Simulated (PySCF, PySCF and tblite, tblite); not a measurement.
# C5H11ClSi: a path driven as ring inversion, and NMR exchange, part 4 of 4

PySCF and tblite. Atoms count from 0. Earlier steps stand in the parts before.

## 22. Single-point energy, saddle of leg 2: PBE/pcSseg-1 in chloroform

Job settings and geometry (Å):

```
{"job": {"kind": "sp", "xc": "PBE", "basis": "pcSseg-1", "solvent": "chloroform", "pop": false}, "charge": 0, "multiplicity": 1}
Cl     3.191752     0.372731     0.173830
C      1.436596     0.085715     0.420730
C      0.999040    -1.069365    -0.468389
C     -0.525399    -1.325250    -0.460111
C     -1.344892    -0.441865     0.480311
C     -1.321847     1.030429     0.066412
Si     0.466928     1.685818     0.031484
H      1.352677    -0.194717     1.471840
H      1.525228    -1.976041    -0.159065
H      1.320837    -0.848987    -1.488147
H     -0.705788    -2.367660    -0.189886
H     -0.914664    -1.185636    -1.470836
H     -2.377038    -0.803712     0.468743
H     -0.978635    -0.545679     1.502919
H     -1.939433     1.606634     0.755324
H     -1.787233     1.127909    -0.915194
H      0.859487     2.171872    -1.292037
H      0.742384     2.677803     1.072072
```

Log:

```text
coarse grid: 15504 points
cycle   1  E = -946.0324772943  dE =  4.260e-01  |g| = 5.817e-01  |ddm| = 3.850e+00
cycle   2  E = -945.8818733377  dE =  1.506e-01  |g| = 9.454e-01  |ddm| = 1.491e+00
cycle   3  E = -946.1231138983  dE = -2.412e-01  |g| = 1.163e-01  |ddm| = 1.034e+00
cycle   4  E = -946.1263117767  dE = -3.198e-03  |g| = 4.025e-02  |ddm| = 1.764e-01
cycle   5  E = -946.1266333471  dE = -3.216e-04  |g| = 1.490e-02  |ddm| = 4.947e-02
cycle   6  E = -946.1266849063  dE = -5.156e-05  |g| = 4.186e-03  |ddm| = 1.622e-02
cycle   7  E = -946.1266893125  dE = -4.406e-06  |g| = 6.819e-04  |ddm| = 5.115e-03
final grid: 138808 points
cycle   8  E = -946.1829879334  dE = -5.393e-05  |g| = 1.486e-02  |ddm| = 4.752e-02
cycle   9  E = -946.1828697234  dE =  1.182e-04  |g| = 2.566e-02  |ddm| = 3.628e-02
cycle  10  E = -946.1830419841  dE = -1.723e-04  |g| = 2.783e-03  |ddm| = 2.554e-02
cycle  11  E = -946.1830436447  dE = -1.661e-06  |g| = 7.265e-04  |ddm| = 3.539e-03
cycle  12  E = -946.1830437702  dE = -1.255e-07  |g| = 1.466e-04  |ddm| = 7.144e-04
cycle  13  E = -946.1830437754  dE = -5.214e-09  |g| = 4.079e-05  |ddm| = 1.998e-04
cycle  14  E = -946.1830437758  dE = -3.897e-10  |g| = 9.065e-06  |ddm| = 4.927e-05
converged SCF energy = -946.1830437758
```

It took 11 s on 1 thread of Arm Neoverse V1, shared host; peak memory 0.66 GiB.

Key values: HOMO -6.28 eV, LUMO -0.45 eV; dipole 3.25 D.

Single-point energy, minimum 2: PBE/pcSseg-1 in chloroform:

Job settings and geometry (Å):

```
{"job": {"kind": "sp", "xc": "PBE", "basis": "pcSseg-1", "solvent": "chloroform", "pop": false}, "charge": 0, "multiplicity": 1}
Cl     3.201690     0.321185    -0.047208
C      1.473048     0.039866     0.349241
C      0.884482    -0.959455    -0.633639
C     -0.513342    -1.432483    -0.209902
C     -1.393729    -0.366829     0.454380
C     -1.237302     1.021317    -0.167759
Si     0.502551     1.687984     0.228104
H      1.484678    -0.386352     1.353571
H      1.537099    -1.831633    -0.724924
H      0.835853    -0.490733    -1.619274
H     -0.413517    -2.269005     0.485630
H     -1.018915    -1.813260    -1.100175
H     -2.434868    -0.692960     0.385090
H     -1.149929    -0.303580     1.517449
H     -2.010501     1.680863     0.225157
H     -1.405443     0.956089    -1.243280
H      1.043208     2.502392    -0.858870
H      0.558806     2.380974     1.517371
```

Log:

```text
coarse grid: 15504 points
cycle   1  E = -946.0330198144  dE =  4.294e-01  |g| = 5.833e-01  |ddm| = 3.854e+00
cycle   2  E = -945.8785769415  dE =  1.544e-01  |g| = 9.546e-01  |ddm| = 1.512e+00
cycle   3  E = -946.1241211230  dE = -2.455e-01  |g| = 1.160e-01  |ddm| = 1.053e+00
cycle   4  E = -946.1272763138  dE = -3.155e-03  |g| = 4.049e-02  |ddm| = 1.786e-01
cycle   5  E = -946.1276017847  dE = -3.255e-04  |g| = 1.508e-02  |ddm| = 5.013e-02
cycle   6  E = -946.1276548032  dE = -5.302e-05  |g| = 4.178e-03  |ddm| = 1.649e-02
cycle   7  E = -946.1276591859  dE = -4.383e-06  |g| = 6.695e-04  |ddm| = 5.172e-03
final grid: 138808 points
cycle   8  E = -946.1849538909  dE = -4.669e-05  |g| = 1.446e-02  |ddm| = 4.233e-02
cycle   9  E = -946.1848412440  dE =  1.126e-04  |g| = 2.504e-02  |ddm| = 3.551e-02
cycle  10  E = -946.1850049186  dE = -1.637e-04  |g| = 2.650e-03  |ddm| = 2.516e-02
cycle  11  E = -946.1850064042  dE = -1.486e-06  |g| = 7.384e-04  |ddm| = 3.432e-03
cycle  12  E = -946.1850065359  dE = -1.317e-07  |g| = 1.343e-04  |ddm| = 7.183e-04
cycle  13  E = -946.1850065403  dE = -4.403e-09  |g| = 3.762e-05  |ddm| = 1.888e-04
cycle  14  E = -946.1850065406  dE = -3.304e-10  |g| = 8.125e-06  |ddm| = 4.575e-05
converged SCF energy = -946.1850065406
```

It took 11 s on 1 thread of Arm Neoverse V1, shared host; peak memory 0.66 GiB.

This run: HOMO -6.31 eV, LUMO -0.45 eV; dipole 3.18 D.

## 23. Second level: PBE/pcSseg-1 + D3(BJ), IEF-PCM chloroform

Job settings and geometry (Å):

```
{"job": {"smiles": "ClC1CCCC[SiH2]1", "charge": 0, "mult": 1, "motion": "ring", "what": "6-membered ring", "atoms": [1, 2, 3, 4, 5, 6], "ring": [1, 2, 3, 4, 5, 6], "study": "path", "level": {"kind": "nmr", "xc": "PBE", "basis": "pcSseg-1", "solvent": "chloroform", "wide": true}, "fields": [100, 270, 700], "first": 5, "seed": 215, "kind": "pathvar"}, "charge": 0, "multiplicity": 1}
Cl     1.874340     0.483021    -1.850912
C      1.595622     0.233449    -0.092468
C      1.006016    -1.147522     0.139513
C     -0.388128    -1.322561    -0.460522
C     -1.455529    -0.460087     0.209181
C     -1.274710     1.028711    -0.089358
Si     0.426154     1.627823     0.497173
H      2.587755     0.289503     0.357534
H      0.960510    -1.307931     1.220699
H      1.670666    -1.907198    -0.282217
H     -0.672240    -2.373596    -0.366279
H     -0.348285    -1.085066    -1.525638
H     -2.438656    -0.782593    -0.145097
H     -1.427044    -0.624510     1.289422
H     -2.075726     1.595421     0.386030
H     -1.375906     1.186735    -1.164529
H      0.833454     2.897751    -0.098822
H      0.492948     1.674968     1.964633
```

Log:

```text
stationary points (kcal/mol above the start)
  n  kind          group   xTB      DFT    lowest mode
  0  minimum      C1       0.00     0.00      82.6
  1  saddle       C1       4.75     7.01     -50.3
  2  intermediate C1       4.09     5.72      69.8
  3  saddle       C1       4.70     5.64     -85.7
  4  intermediate C1       3.78     4.34      68.9
  5  saddle       C1       4.90     6.19    -109.8
  6  minimum      C1       0.04    -0.05      87.0

GFN2-xTB energies: T/K, barrier G, reaction G (kcal/mol), k forward, k back (1/s)
 150.00     4.83    -0.00   1.17e+05   1.16e+05
 200.00     4.88    -0.03   7.43e+06   6.98e+06
 250.00     4.96    -0.05   9.09e+07    8.2e+07
 298.15     5.04    -0.08   4.61e+08   4.03e+08
 350.00     5.15    -0.11   1.62e+09   1.38e+09
 400.00     5.27    -0.14   3.98e+09   3.32e+09
 500.00     5.55    -0.21   1.41e+10   1.14e+10

B3LYP/pcSseg-1 + D3(BJ), IEF-PCM chloroform energies: T/K, barrier G, reaction G (kcal/mol), k forward, k back (1/s)
 150.00     7.25    -0.08         81       62.4
 200.00     7.32    -0.10   3.78e+04   2.95e+04
 250.00     7.41    -0.13   1.49e+06   1.16e+06
 298.15     7.51    -0.15   1.57e+07   1.21e+07
 350.00     7.63    -0.19   9.55e+07   7.31e+07
 400.00     7.75    -0.22   3.47e+08   2.64e+08
 500.00     8.04    -0.29   2.09e+09   1.57e+09

PBE/pcSseg-1 + D3(BJ), IEF-PCM chloroform energies: T/K, barrier G, reaction G (kcal/mol), k forward, k back (1/s)
 150.00     7.03    -0.10        168        121
 200.00     7.10    -0.12   6.46e+04   4.79e+04
 250.00     7.19    -0.15   2.26e+06   1.68e+06
 298.15     7.28    -0.17   2.21e+07   1.65e+07
 350.00     7.40    -0.21   1.27e+08   9.44e+07
 400.00     7.53    -0.24   4.43e+08   3.28e+08
 500.00     7.82    -0.31   2.53e+09   1.86e+09
```

Run time: 4.4 min. Hardware: 1 thread of Arm Neoverse V1, shared host; peak memory 1 GiB. This counts the runs that the step sums up.

Barriers by level (kcal/mol; entropies in cal/(mol K)). Zero-point and thermal terms come from xTB in every row. ΔG‡ leaves symmetry out; the rate counts one path and all 3 saddles; effective ΔG‡, where given, is the barrier that would give that rate by Eyring's equation alone:

| level | ΔE‡ | with zero-point | ΔH‡ | ΔS‡ | ΔG‡ (298 K) | ΔE of reaction | k at 298 K (1/s) | effective ΔG‡ |
| --- | --- | --- | --- | --- | --- | --- | --- | --- |
| GFN2-xTB | 4.90 | 4.81 | 4.48 | -1.9 | 5.04 | 0.04 | 4.6e+08 | 5.63 |
| B3LYP/pcSseg-1 + D3(BJ), IEF-PCM chloroform | 7.23 | 7.19 | 6.78 | -2.4 | 7.51 | -0.03 | 1.6e+07 | 7.64 |
| PBE/pcSseg-1 + D3(BJ), IEF-PCM chloroform | 7.01 | 6.96 | 6.56 | -2.4 | 7.28 | -0.05 | 2.2e+07 | 7.43 |

## 24. What came out

This closing draws on all 4 parts.

| quantity | value |
| --- | --- |
| barrier (B3LYP/pcSseg-1 + D3(BJ), IEF-PCM chloroform) | ΔE‡ 7.2, ΔG‡(298 K) 7.5 kcal/mol |
| barrier (GFN2-xTB) | ΔE‡ 4.9 kcal/mol |
| rate at 298 K | 1.6e+07 s⁻¹ |
| end of the path | 0.0 kcal/mol from the start |

**Reading.** The barrier is 7.2 kcal/mol at the DFT level (xTB: 4.9); with thermal terms and the count of paths the DFT value gives a rate of 1.6e+07 s⁻¹ at 298 K. An error of 1.4 kcal/mol changes that rate tenfold. It was not proven that each saddle links the two ends. PBE/pcSseg-1 + D3(BJ), IEF-PCM chloroform moves the barrier from 7.2 to 7.0 kcal/mol.
